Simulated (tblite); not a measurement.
**ZrNH3IOF (SMILES [NH2][Zr]([OH])([F])[I]), step by step**

Aim: the energy (GFN2-xTB), then a single-point energy, then the energy of ZrNH3IOF. The setting varied is the starting guess. 

Program for the calculation: tblite 0.8.0.

3 further runs of the same task are left out: 3 set aside as unsound or not needed.

**1. The structure to begin with**

ZrNH3IOF has 8 atoms, charge 0, and is taken as a singlet. As SMILES, `[NH2][Zr]([OH])([F])[I]`. Geometry: a GFN2-xTB relaxation, a rough one for these elements and not checked as a minimum. This is one conformer, not always the lowest.

Bond lengths: N1–Zr2 2.009 Å, Zr2–O3 1.860 Å, Zr2–F4 1.867 Å, Zr2–I5 2.776 Å, N1–H6 1.028 Å, N1–H7 1.025 Å, O3–H8 0.962 Å. Angles: N1–Zr2–O3 109.5°, N1–Zr2–F4 105.4°, N1–Zr2–I5 112.1°, O3–Zr2–F4 113.4°, O3–Zr2–I5 112.4°, F4–Zr2–I5 103.8°, Zr2–N1–H6 117.3°, Zr2–N1–H7 124.8°, Zr2–O3–H8 139.3°, H6–N1–H7 106.2°.

**2. A single-point energy at GFN2-xTB (ddPCM ε = 46.7) (run 1)**

File script.py:

```python
import json
import numpy as np
from ase import Atom, Atoms
from tblite.ase import TBLite
from ase.units import Hartree
from ase.units import Debye

atoms = Atoms([
    Atom("N", (1.156790, 0.913150, 0.211790)),
    Atom("Zr", (-0.412050, -0.177770, -0.407760)),
    Atom("O", (-1.269420, -0.922960, 1.065110)),
    Atom("F", (0.299340, -1.451080, -1.573430)),
    Atom("I", (-2.140550, 1.291620, -2.008170)),
    Atom("H", (2.049850, 0.773210, -0.277180)),
    Atom("H", (1.393750, 1.091180, 1.192910)),
    Atom("H", (-1.077720, -1.517350, 1.796720)),
])
start = atoms.get_positions()

atoms.calc = TBLite(
    method="GFN2-xTB",
    multiplicity=1,
    guess="sad",
    solvation=("ddX", 46.7, "pcm"),
)
print(f"Potential energy: {atoms.get_potential_energy() / Hartree:.6f} Eh")
print(f"Dipole: {np.linalg.norm(atoms.get_dipole_moment()) / Debye:.4f} D")
for a, q in zip(atoms, atoms.get_charges()):
    print(f"{a.symbol}{a.index + 1} {q:+.4f}")
json.dump(dict(energy=atoms.get_potential_energy(), forces=atoms.get_forces().tolist(), dipole=atoms.get_dipole_moment().tolist(), charges=atoms.get_charges().tolist(),
               symbols=atoms.get_chemical_symbols(), start=start.tolist(), final=atoms.positions.tolist()), open("results.json", "w"))
```

Launch:

```bash
$ python script.py
```

Standard output:

```text
------------------------------------------------------------
  cycle        total energy    energy error   density error
------------------------------------------------------------
      1     -18.65720275906  -1.8755086E+01   3.7174216E-01
      2     -18.88450098469  -2.2729823E-01   2.8047575E-01
      3     -18.89461789235  -1.0116908E-02   1.6947908E-01
      4     -18.89636407912  -1.7461868E-03   3.9601875E-02
      5     -18.89653718324  -1.7310413E-04   2.8288614E-02
      6     -18.89692033387  -3.8315062E-04   2.3420501E-02
      7     -18.89681746943   1.0286443E-04   2.2207132E-02
      8     -18.89754344524  -7.2597580E-04   8.4786702E-03
      9     -18.89759918268  -5.5737446E-05   2.0121003E-03
     10     -18.89760051431  -1.3316300E-06   9.3771459E-04
     11     -18.89760083239  -3.1807205E-07   2.4377295E-04
     12     -18.89760086131  -2.8922159E-08   1.3126137E-04
     13     -18.89760086589  -4.5802899E-09   1.6173137E-05
------------------------------------------------------------

 total:                                   0.542 sec
Potential energy: -18.897601 Eh
Dipole: 9.0521 D
N1 -0.5223
Zr2 +1.2531
O3 -0.6725
F4 -0.5031
I5 -0.2584
H6 +0.1865
H7 +0.1917
H8 +0.3251
```

It took 0.75 s on 1 thread of Intel Xeon Platinum 8488C (Sapphire Rapids), shared host.

**3. A single-point energy at GFN2-xTB (ddPCM ε = 46.7) (run 2)**

File xtb_job.py:

```python
# GFN2-xTB single point with ASE
import json
import numpy as np
from ase import Atoms
from tblite.ase import TBLite
from ase.units import kJ, mol as mol_
from ase.units import Debye

mol = Atoms(
    symbols=["N", "Zr", "O", "F", "I", "H", "H", "H"],
    positions=[
        [1.156790, 0.913150, 0.211790],
        [-0.412050, -0.177770, -0.407760],
        [-1.269420, -0.922960, 1.065110],
        [0.299340, -1.451080, -1.573430],
        [-2.140550, 1.291620, -2.008170],
        [2.049850, 0.773210, -0.277180],
        [1.393750, 1.091180, 1.192910],
        [-1.077720, -1.517350, 1.796720],
    ],
)
start = mol.get_positions()

mol.calc = TBLite(
    method="GFN2-xTB",
    multiplicity=1,
    guess="eeq",
    solvation=("ddX", 46.7, "pcm"),
)
print(f"Energy: {mol.get_potential_energy() / (kJ / mol_):.6f} kJ/mol")
print(f"Dipole: {np.linalg.norm(mol.get_dipole_moment()) / Debye:.4f} D")
print("Charges:", np.round(mol.get_charges(), 4))
json.dump(dict(energy=mol.get_potential_energy(), forces=mol.get_forces().tolist(), dipole=mol.get_dipole_moment().tolist(), charges=mol.get_charges().tolist(),
               symbols=mol.get_chemical_symbols(), start=start.tolist(), final=mol.positions.tolist()), open("results.json", "w"))
```

Launch:

```bash
$ python xtb_job.py
```

Standard output:

```text
------------------------------------------------------------
  cycle        total energy    energy error   density error
------------------------------------------------------------
      1     -18.35605756903  -1.8453941E+01   6.2166342E-01
      2     -18.81156833840  -4.5551077E-01   2.5313186E-01
      3     -18.88579335660  -7.4225018E-02   1.4355923E-01
      4     -18.82213727839   6.3656078E-02   2.2185225E-01
      5     -18.89025141239  -6.8114134E-02   7.5348029E-02
      6     -18.89572559989  -5.4741875E-03   4.1100198E-02
      7     -18.89755224298  -1.8266431E-03   1.1209560E-02
      8     -18.89747247634   7.9766632E-05   1.0844495E-02
      9     -18.89757053248  -9.8056139E-05   4.9128066E-03
     10     -18.89759278006  -2.2247574E-05   2.6083312E-03
     11     -18.89760062232  -7.8422609E-06   1.1587611E-03
     12     -18.89760083411  -2.1178945E-07   1.9935277E-04
     13     -18.89760086403  -2.9919804E-08   7.5455193E-05
     14     -18.89760086288   1.1432242E-09   4.6545237E-05
     15     -18.89760086566  -2.7740832E-09   1.9968604E-05
------------------------------------------------------------

 total:                                   0.617 sec
Energy: -49615.644246 kJ/mol
Dipole: 9.0523 D
Charges: [-0.5222  1.253  -0.6725 -0.5031 -0.2584  0.1864  0.1917  0.3251]
```

Run time: 0.81 s. Hardware: 1 thread of Intel Xeon Platinum 8488C (Sapphire Rapids), shared host.

**4. The energy at GFN2-xTB (ddPCM ε = 46.7) (run 3)**

File run.py:

```python
# GFN2-xTB single point with ASE
import json
import numpy as np
from ase import Atom, Atoms
from tblite.ase import TBLite
from ase.units import Hartree
from ase.units import Debye

mol = Atoms([
    Atom("N", (1.156790, 0.913150, 0.211790)),
    Atom("Zr", (-0.412050, -0.177770, -0.407760)),
    Atom("O", (-1.269420, -0.922960, 1.065110)),
    Atom("F", (0.299340, -1.451080, -1.573430)),
    Atom("I", (-2.140550, 1.291620, -2.008170)),
    Atom("H", (2.049850, 0.773210, -0.277180)),
    Atom("H", (1.393750, 1.091180, 1.192910)),
    Atom("H", (-1.077720, -1.517350, 1.796720)),
])
start = mol.get_positions()

mol.calc = TBLite(
    method="GFN2-xTB",
    charge=0,
    guess="eeqbc",
    solvation=("ddX", 46.7, "pcm"),
)
print(f"Energy: {mol.get_potential_energy() / Hartree:.6f} Eh")
print(f"Dipole: {np.linalg.norm(mol.get_dipole_moment()) / Debye:.4f} D")
print("Charges:", np.round(mol.get_charges(), 4))
json.dump(dict(energy=mol.get_potential_energy(), forces=mol.get_forces().tolist(), dipole=mol.get_dipole_moment().tolist(), charges=mol.get_charges().tolist(),
               symbols=mol.get_chemical_symbols(), start=start.tolist(), final=mol.positions.tolist()), open("results.json", "w"))
```

Launch:

```bash
$ python run.py
```

Standard output:

```text
------------------------------------------------------------
  cycle        total energy    energy error   density error
------------------------------------------------------------
      1     -18.84790465387  -1.8945788E+01   3.4228672E-01
      2     -18.89142177706  -4.3517123E-02   2.3955261E-01
      3     -18.89616938435  -4.7476073E-03   7.7525030E-02
      4     -18.89697885205  -8.0946770E-04   3.7431229E-02
      5     -18.89738509385  -4.0624180E-04   2.0784237E-02
      6     -18.89756384048  -1.7874663E-04   8.5908882E-03
      7     -18.89759182465  -2.7984172E-05   4.5224375E-03
      8     -18.89759697683  -5.1521760E-06   1.5101631E-03
      9     -18.89760036607  -3.3892353E-06   1.1584052E-03
     10     -18.89760085732  -4.9125782E-07   2.6031350E-04
     11     -18.89760085584   1.4799646E-09   1.4210761E-04
     12     -18.89760086484  -8.9952330E-09   3.7381709E-05
     13     -18.89760086614  -1.2991102E-09   1.0992043E-05
------------------------------------------------------------

 total:                                   0.501 sec
Energy: -18.897601 Eh
Dipole: 9.0522 D
Charges: [-0.5223  1.2531 -0.6725 -0.5031 -0.2584  0.1865  0.1917  0.3251]
```

It took 0.69 s on 1 thread of Intel Xeon Platinum 8488C (Sapphire Rapids), shared host.

**5. What came out**

| quantity | value |
| --- | --- |
| run 1, GFN2-xTB: total energy | -18.89760 Eh |
| run 1, GFN2-xTB: dipole moment | 9.05 D |
| run 1, GFN2-xTB: largest force on an atom | 0.473 eV/Å |

**Reading.** The largest force (run 1, GFN2-xTB) is 0.47 eV/Å: the shape isn't a stationary point for this species at this level. The largest force (run 3, GFN2-xTB) is 0.47 eV/Å: the shape isn't a stationary point for this species at this level. The largest force (run 2, GFN2-xTB) is 0.47 eV/Å: the shape isn't a stationary point for this species at this level. Mulliken charges (run 2, GFN2-xTB) run from -0.67 on O3 to +1.25 on Zr2. Mulliken charges (run 3, GFN2-xTB) run from -0.67 on O3 to +1.25 on Zr2.
